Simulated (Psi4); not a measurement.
# GeH4O2 (SMILES [OH][GeH2][OH]) at revPBE/cc-pVDZ

What is the vertical singlet–triplet gap of GeH4O2 at revPBE/cc-pVDZ? 

The calculation is run with Psi4 1.11.

### Step 1. The structure to begin with

GeH4O2 has 7 atoms, charge 0, and is taken as a singlet. As SMILES, `[OH][GeH2][OH]`. The shape is that of a PBE0-D4/def2-TZVP optimisation. This is one conformer, not always the lowest.

Bond lengths: O1–Ge2 1.776 Å, Ge2–O3 1.773 Å, O1–H4 0.959 Å, Ge2–H5 1.543 Å, Ge2–H6 1.525 Å, O3–H7 0.959 Å. Angles: O1–Ge2–O3 110.8°, O1–Ge2–H5 108.6°, O1–Ge2–H6 106.6°, O3–Ge2–H5 109.7°, O3–Ge2–H6 104.9°, Ge2–O1–H4 113.3°, Ge2–O3–H7 113.6°, H5–Ge2–H6 116.1°.

### Step 2. Energy and gradient at revPBE/cc-pVDZ

Contents of job.py:

```python
import psi4

psi4.set_memory(2200000000)
psi4.set_num_threads(1)
psi4.set_output_file('output.dat', False)

m = psi4.geometry("""
0 1
O     -1.491300    -0.416000    -0.173900
Ge     0.023500     0.377000     0.305300
O      1.347400    -0.798900     0.400600
H     -1.634900    -0.418700    -1.122100
H      0.363400     1.460500    -0.739100
H     -0.172500     0.863100     1.737300
H      1.625600    -1.135200    -0.453800
symmetry c1
""")

psi4.set_options({
    'puream': True,
    'e_convergence': 1e-09,
    'd_convergence': 1e-08,
    'scf_type': 'pk',
    'dft_radial_points': 99,
    'dft_spherical_points': 590,
})

e_tot, wfn = psi4.gradient("revpbe/cc-pVDZ", molecule=m, return_wfn=True)
psi4.oeprop(wfn, "LOWDIN_CHARGES", "WIBERG_LOWDIN_INDICES", "MULLIKEN_CHARGES")
print('gradient / Eh bohr^-1')
print(e_tot.np.round(6))
print(f'energy = {wfn.energy():.10f} Eh')
```

Command:

```
$ python job.py
```

output.dat:

```text
[...]
  Running in c1 symmetry.
[...]
  Nuclear repulsion =  219.679499594560724
[...]
  Multiplicity = 1
[...]
  Nalpha       = 26
  Nbeta        = 26
[...]
    Number of basis functions: 75
[...]
   @RKS iter   1: -2228.89408408481358   -2.73068e+00   1.70021e-02 DIIS/ADIIS
[...]
   @RKS iter  11: -2229.64527912111862   -6.82121e-12   8.56769e-09 DIIS
[...]
  @RKS Final Energy: -2229.64527912111862
   => Energetics <=
    Nuclear Repulsion Energy =            219.6794995945607241
    One-Electron Energy =               -3541.4423989955707839
    Two-Electron Energy =                1189.6529232277789561
    DFT Exchange-Correlation Energy =     -97.5353029478874589
    Empirical Dispersion Energy =           0.0000000000000000
    VV10 Nonlocal Energy =                  0.0000000000000000
    Total Energy =                      -2229.6452791211186195
[...]
 Multipole Moments:
 ------------------------------------------------------------------------------------
     Multipole            Electronic (a.u.)      Nuclear  (a.u.)        Total (a.u.)
 ------------------------------------------------------------------------------------
 L = 1.  Multiply by 2.5417464519 to convert [e a0] to [Debye]
 Dipole X            :          0.1813316           -0.0702225            0.1111091
 Dipole Y            :          2.5958466           -2.3478850            0.2479617
 Dipole Z            :          1.1799074           -2.0944336           -0.9145262
 Magnitude           :                                                    0.9540379
[...]
  -Total Gradient:
     Atom            X                  Y                   Z
    ------   -----------------  -----------------  -----------------
       1        0.019290272091     0.010246178732    -0.012893819514
       2       -0.002005787676    -0.016728733033     0.001923648129
       3       -0.013702359738     0.009696722238    -0.019462039703
       4        0.001117663697    -0.000596333580     0.016729315087
       5       -0.001603739418    -0.006287541236     0.004115975911
       6        0.000653203238    -0.001193321115    -0.005867138159
       7       -0.003739841980     0.004841845408     0.015436885754
[...]
  Mulliken Charges: (a.u.)
   Center  Symbol    Alpha    Beta     Spin     Total
       1     O     4.17554  4.17554  0.00000 -0.35108
       2    GE    15.71885 15.71885  0.00000  0.56230
       3     O     4.17356  4.17356  0.00000 -0.34713
       4     H     0.42685  0.42685  0.00000  0.14631
       5     H     0.55188  0.55188  0.00000 -0.10376
       6     H     0.52642  0.52642  0.00000 -0.05283
       7     H     0.42691  0.42691  0.00000  0.14619
   Total alpha = 26.00000, Total beta = 26.00000, Total charge =  0.00000
  Lowdin Charges: (a.u.)
[...]
```

Standard output:

```text
gradient / Eh bohr^-1
[[ 0.01929   0.010246 -0.012894]
 [-0.002006 -0.016729  0.001924]
 [-0.013702  0.009697 -0.019462]
 [ 0.001118 -0.000596  0.016729]
 [-0.001604 -0.006288  0.004116]
 [ 0.000653 -0.001193 -0.005867]
 [-0.00374   0.004842  0.015437]]
energy = -2229.6452791211 Eh
```

Run time: 28 s. Hardware: 1 thread of AMD EPYC 9R45 (Zen 5), shared host; peak memory 1.2 GiB.

### Step 3. The triplet at the same level

Contents of input.in:

```
memory 2200 mb

molecule system {
  0 3
  O
  Ge 1 1.775697
  O 2 1.773283 1 110.80889
  H 1 0.959016 2 113.31688 3 -91.49828
  H 2 1.542814 3 109.7308 1 -119.91567
  H 2 1.524904 5 116.11333 1 -120.07556
  H 3 0.959423 2 113.64464 6 -175.24423
  symmetry c1
  no_reorient
  no_com
}

set basis cc-pVDZ
set reference uks
set puream true
set e_convergence 1e-09
set d_convergence 1e-08
set scf_type pk
set dft_radial_points 99
set dft_spherical_points 590
set maxiter 100

e, wfn = gradient('revpbe', return_wfn=True)
print_variables()
```

Command:

```
$ psi4 -n 1 input.in input.out
```

input.out (excerpt; [...] marks lines left out):

```text
[...]
  Running in c1 symmetry.
[...]
  Nuclear repulsion =  219.679536456981822
[...]
  Multiplicity = 3
[...]
  Nalpha       = 27
  Nbeta        = 25
[...]
    Number of basis functions: 75
[...]
   @UKS iter   1: -2228.56932646481800   -2.40592e+00   1.69672e-02 DIIS/ADIIS
[...]
   @UKS iter  25: -2229.40594590723367    1.36424e-12   3.00354e-09 DIIS
[...]
   @S^2 Observed:                2.002478207E+00
[...]
  @UKS Final Energy: -2229.40594590723367
   => Energetics <=
    Nuclear Repulsion Energy =            219.6795364569818219
    One-Electron Energy =               -3540.1186010162005005
    Two-Electron Energy =                1188.4766403887192610
    DFT Exchange-Correlation Energy =     -97.4435217367339845
    Empirical Dispersion Energy =           0.0000000000000000
    VV10 Nonlocal Energy =                  0.0000000000000000
    Total Energy =                      -2229.4059459072336722
  UHF NO Occupations:
  HONO-2 :   25  A 1.9993725
  HONO-1 :   26  A 1.0000000
[...]
 Multipole Moments:
 ------------------------------------------------------------------------------------
     Multipole            Electronic (a.u.)      Nuclear  (a.u.)        Total (a.u.)
 ------------------------------------------------------------------------------------
 L = 1.  Multiply by 2.5417464519 to convert [e a0] to [Debye]
 Dipole X            :         -1.2011000            1.6083680            0.4072680
 Dipole Y            :          2.4127836           -2.1251327            0.2876510
 Dipole Z            :          1.8032208           -1.6736519            0.1295690
 Magnitude           :                                                    0.5151684
[...]
  -Total Gradient:
     Atom            X                  Y                   Z
    ------   -----------------  -----------------  -----------------
       1        0.050129859126    -0.005469104871     0.059883781423
       2       -0.015870348138    -0.044509319986    -0.022926686321
       3        0.053736603105     0.051792226675    -0.054308387951
       4       -0.044890983890    -0.002806912708     0.019894780105
       5       -0.001502815004    -0.013556393776    -0.011871596041
       6        0.005145185759    -0.008580603924    -0.004661503238
       7       -0.046732130388     0.023104832827     0.013982966393
[...]
```

Wall time 45 s (1 thread of AMD EPYC 9R45 (Zen 5), shared host); peak memory 1.2 GiB.

### Step 4. Outcome

Level: revPBE/cc-pVDZ.

| quantity | value |
| --- | --- |
| singlet: total energy | -2229.64528 Eh |
| singlet: dipole moment | 2.42 D |
| singlet: HOMO energy | -6.60 eV |
| singlet: LUMO energy | 0.00 eV |
| singlet: HOMO–LUMO gap | 6.60 eV |
| singlet: largest force on an atom | 1.322 eV/Å |
| triplet: total energy | -2229.40595 Eh |
| triplet: dipole moment | 1.31 D |
| triplet: HOMO energy (highest over α and β) | -0.96 eV |
| triplet: ⟨S²⟩ | 2.002 |
| triplet: largest force on an atom | 4.746 eV/Å |
| vertical energy of the triplet above the singlet | 6.513 eV |

In words: At this shape the triplet lies 6.51 eV (150 kcal/mol) above the singlet. The largest force (singlet) is 1.32 eV/Å: the shape isn't a stationary point for this species at this level. Mulliken charges (singlet) run from -0.35 on O1 to +0.56 on Ge2. 
